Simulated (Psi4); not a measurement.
# CHFGaN (SMILES N#[C][GaH][F]): PBE0/cc-pVDZ

Aim: the vertical ionisation energy of CHFGaN at PBE0/cc-pVDZ, from 2 runs. The job is set up through a QCSchema input.

Program for the calculation: Psi4 1.11.

2 further runs of the same task are left out: 2 set aside as unsound or not needed.

## 1. The system as given

The species is CHFGaN (5 atoms), meant as a singlet with charge 0. As SMILES, `N#[C][GaH][F]`. The shape is that of a PBE0-D4/def2-TZVP optimisation.

Bond lengths: N1–C2 1.152 Å, C2–Ga3 1.931 Å, Ga3–F4 1.741 Å, Ga3–H5 1.539 Å. Angles: N1–C2–Ga3 177.5°, C2–Ga3–F4 112.3°, C2–Ga3–H5 127.5°, F4–Ga3–H5 120.2°.

## 2. The energy at PBE0/cc-pVDZ

Contents of input.json:

```json
{
  "schema_name": "qcschema_input",
  "schema_version": 1,
  "molecule": {
    "schema_name": "qcschema_molecule",
    "schema_version": 2,
    "symbols": ["N", "C", "Ga", "F", "H"],
    "geometry": [2.29412752, -3.13165413, 2.39239327, 1.21131445, -1.63404618, 1.24022726, -0.49076187, 0.98076786, -0.65290038, -3.25921065, -0.10110035, -2.06471476, 0.33863892, 3.74675999, -0.99324005],
    "molecular_charge": 0,
    "molecular_multiplicity": 1,
    "fix_symmetry": "c1"
  },
  "driver": "energy",
  "model": {
    "method": "pbe0",
    "basis": "cc-pVDZ"
  },
  "keywords": {
    "puream": true,
    "e_convergence": 1e-09,
    "d_convergence": 1e-08,
    "scf_type": "pk",
    "dft_radial_points": 99,
    "dft_spherical_points": 590
  }
}
```

The run is started by

```sh
$ psi4 --qcschema input.json -n 1 --memory 2200MB
```

stdout:

```text
[...]
  Running in c1 symmetry.
[...]
  Nuclear repulsion =  224.030503629408230
[...]
  Multiplicity = 1
[...]
  Nalpha       = 27
  Nbeta        = 27
[...]
    Number of basis functions: 74
[...]
   @RKS iter   1: -2117.07401504637028   -3.62521e+00   1.44140e-02 DIIS/ADIIS
[...]
   @RKS iter  12: -2117.69066616234613   -1.81899e-12   2.26210e-09 DIIS
[...]
    Orbital Energies [Eh]
    ---------------------
    Doubly Occupied:
       1A   -373.012544     2A    -46.156546     3A    -40.872915
       4A    -40.868842     5A    -40.868414     6A    -24.758968
       7A    -14.415691     8A    -10.271327     9A     -5.650329
      10A     -3.922611    11A     -3.913619    12A     -3.911494
      13A     -1.184741    14A     -0.949604    15A     -0.940238
      16A     -0.940015    17A     -0.937432    18A     -0.934513
      19A     -0.928483    20A     -0.564933    21A     -0.465965
      22A     -0.427778    23A     -0.417859    24A     -0.400576
      25A     -0.374037    26A     -0.370610    27A     -0.366280
[...]
  @RKS Final Energy: -2117.69066616234613
   => Energetics <=
    Nuclear Repulsion Energy =            224.0305036294082299
    One-Electron Energy =               -3393.9054165708757864
    Two-Electron Energy =                1126.0090603124856443
    DFT Exchange-Correlation Energy =     -73.8248135333639794
    Empirical Dispersion Energy =           0.0000000000000000
    VV10 Nonlocal Energy =                  0.0000000000000000
    Total Energy =                      -2117.6906661623461332
[...]
 Multipole Moments:
 ------------------------------------------------------------------------------------
     Multipole            Electronic (a.u.)      Nuclear  (a.u.)        Total (a.u.)
 ------------------------------------------------------------------------------------
 L = 1.  Multiply by 2.5417464519 to convert [e a0] to [Debye]
 Dipole X            :         -1.9333107            2.0203330            0.0870224
 Dipole Y            :          2.4887975           -1.3013557            1.1874419
 Dipole Z            :         -1.9995855            1.6835789           -0.3160066
 Magnitude           :                                                    1.2318487
[...]
```

The result, in JSON:

```text
{
 "driver": "energy",
 "model": {
  "method": "pbe0",
  "basis": "cc-pVDZ"
 },
 "success": true,
 "return_result": -2117.690666162346,
 "properties": {
  "calcinfo_nbasis": 74,
  "calcinfo_nmo": 74,
  "calcinfo_nalpha": 27,
  "calcinfo_nbeta": 27,
  "calcinfo_natom": 5,
  "nuclear_repulsion_energy": 224.03050362940823,
  "return_energy": -2117.690666162346,
  "scf_one_electron_energy": -3393.905416570876,
  "scf_two_electron_energy": 1126.0090603124856,
  "scf_xc_energy": -73.82481353336398,
  "scf_dipole_moment": [0.08702237444922067, 1.1874418820151944, -0.31600661356901405],
  "scf_total_energy": -2117.690666162346,
  "scf_iterations": 12
 }
}
```

It took 17 s on 1 thread of AMD EPYC 7B13 (Zen 3), shared host; peak memory 0.98 GiB.

## 3. The doublet cation at the same level

Contents of input.json:

```json
{
 "schema_name": "qcschema_input",
 "schema_version": 1,
 "molecule": {
  "schema_name": "qcschema_molecule",
  "schema_version": 2,
  "symbols": ["N", "C", "Ga", "F", "H"],
  "geometry": [2.29412752, -3.13165413, 2.39239327, 1.21131445, -1.63404618, 1.24022726, -0.49076187, 0.98076786, -0.65290038, -3.25921065, -0.10110035, -2.06471476, 0.33863892, 3.74675999, -0.99324005],
  "molecular_charge": 1,
  "molecular_multiplicity": 2,
  "fix_symmetry": "c1",
  "fix_com": true,
  "fix_orientation": true
 },
 "driver": "energy",
 "model": {
  "method": "pbe0",
  "basis": "cc-pVDZ"
 },
 "keywords": {
  "reference": "uks",
  "puream": true,
  "e_convergence": 1e-09,
  "d_convergence": 1e-08,
  "scf_type": "pk",
  "dft_radial_points": 99,
  "dft_spherical_points": 590,
  "maxiter": 100
 }
}
```

The run is started by

```sh
$ psi4 --qcschema input.json -n 1 --memory 2200MB
```

stdout:

```text
[...]
  Running in c1 symmetry.
[...]
  Nuclear repulsion =  224.030503629408230
[...]
  Multiplicity = 2
[...]
  Nalpha       = 27
  Nbeta        = 26
[...]
    Number of basis functions: 74
[...]
   @UKS iter   1: -2116.50760451771157   -3.05880e+00   1.62520e-02 ADIIS/DIIS
[...]
   @UKS iter  26: -2117.23814046804455   -1.18234e-11   6.70855e-09 DIIS
[...]
   @S^2 Observed:                7.678587751E-01
[...]
    Orbital Energies [Eh]
    ---------------------
    Alpha Occupied:
       1A   -373.277698     2A    -46.420996     3A    -41.136664
       4A    -41.133925     5A    -41.133333     6A    -25.018069
       7A    -14.722662     8A    -10.567428     9A     -5.913216
      10A     -4.183045    11A     -4.177257    12A     -4.176072
      13A     -1.436623    14A     -1.241909    15A     -1.204295
      16A     -1.200560    17A     -1.200120    18A     -1.199276
      19A     -1.190820    20A     -0.830779    21A     -0.730490
      22A     -0.688328    23A     -0.681630    24A     -0.658586
      25A     -0.650584    26A     -0.645029    27A     -0.639801
    Alpha Virtual:
[...]
  @UKS Final Energy: -2117.23814046804455
   => Energetics <=
    Nuclear Repulsion Energy =            224.0305036294082299
    One-Electron Energy =               -3379.6337957572995947
    Two-Electron Energy =                1111.8959540951152576
    DFT Exchange-Correlation Energy =     -73.5308024352681286
    Empirical Dispersion Energy =           0.0000000000000000
    VV10 Nonlocal Energy =                  0.0000000000000000
    Total Energy =                      -2117.2381404680445485
[...]
 Multipole Moments:
 ------------------------------------------------------------------------------------
     Multipole            Electronic (a.u.)      Nuclear  (a.u.)        Total (a.u.)
 ------------------------------------------------------------------------------------
 L = 1.  Multiply by 2.5417464519 to convert [e a0] to [Debye]
 Dipole X            :         21.4867038          -20.8810956            0.6056082
 Dipole Y            :         -0.5080866            1.5148045            1.0067179
 Dipole Z            :         15.6594903          -15.6274682            0.0320221
 Magnitude           :                                                    1.1752735
[...]
```

The result, in JSON:

```text
{
 "driver": "energy",
 "model": {
  "method": "pbe0",
  "basis": "cc-pVDZ"
 },
 "success": true,
 "return_result": -2117.2381404680445,
 "properties": {
  "calcinfo_nbasis": 74,
  "calcinfo_nmo": 74,
  "calcinfo_nalpha": 27,
  "calcinfo_nbeta": 26,
  "calcinfo_natom": 5,
  "nuclear_repulsion_energy": 224.03050362940823,
  "return_energy": -2117.2381404680445,
  "scf_one_electron_energy": -3379.6337957572996,
  "scf_two_electron_energy": 1111.8959540951153,
  "scf_xc_energy": -73.53080243526813,
  "scf_dipole_moment": [0.6056082099149513, 1.0067179406501303, 0.03202208542183449],
  "scf_total_energy": -2117.2381404680445,
  "scf_iterations": 26
 }
}
```

Run time: 33 s. Hardware: 1 thread of AMD EPYC 7B13 (Zen 3), shared host; peak memory 0.98 GiB.

## 4. What came out

Level: PBE0/cc-pVDZ.

```
                                          quantity           value
                      singlet CHFGaN: total energy  -2117.69067 Eh
                     singlet CHFGaN: dipole moment          3.13 D
                       singlet CHFGaN: HOMO energy        -9.97 eV
                       singlet CHFGaN: LUMO energy        -2.43 eV
                     singlet CHFGaN: HOMO–LUMO gap         7.54 eV
                      doublet cation: total energy  -2117.23814 Eh
doublet cation: HOMO energy (highest over α and β)       -16.52 eV
 doublet cation: LUMO energy (lowest over α and β)       -14.65 eV
                              doublet cation: ⟨S²⟩           0.768
vertical ionisation energy (to the doublet cation)       12.314 eV
```

In words: Removing an electron at fixed nuclei costs 12.31 eV (1188 kJ/mol). The negative HOMO energy of the first species, 9.97 eV, lies 2.35 eV below that difference.
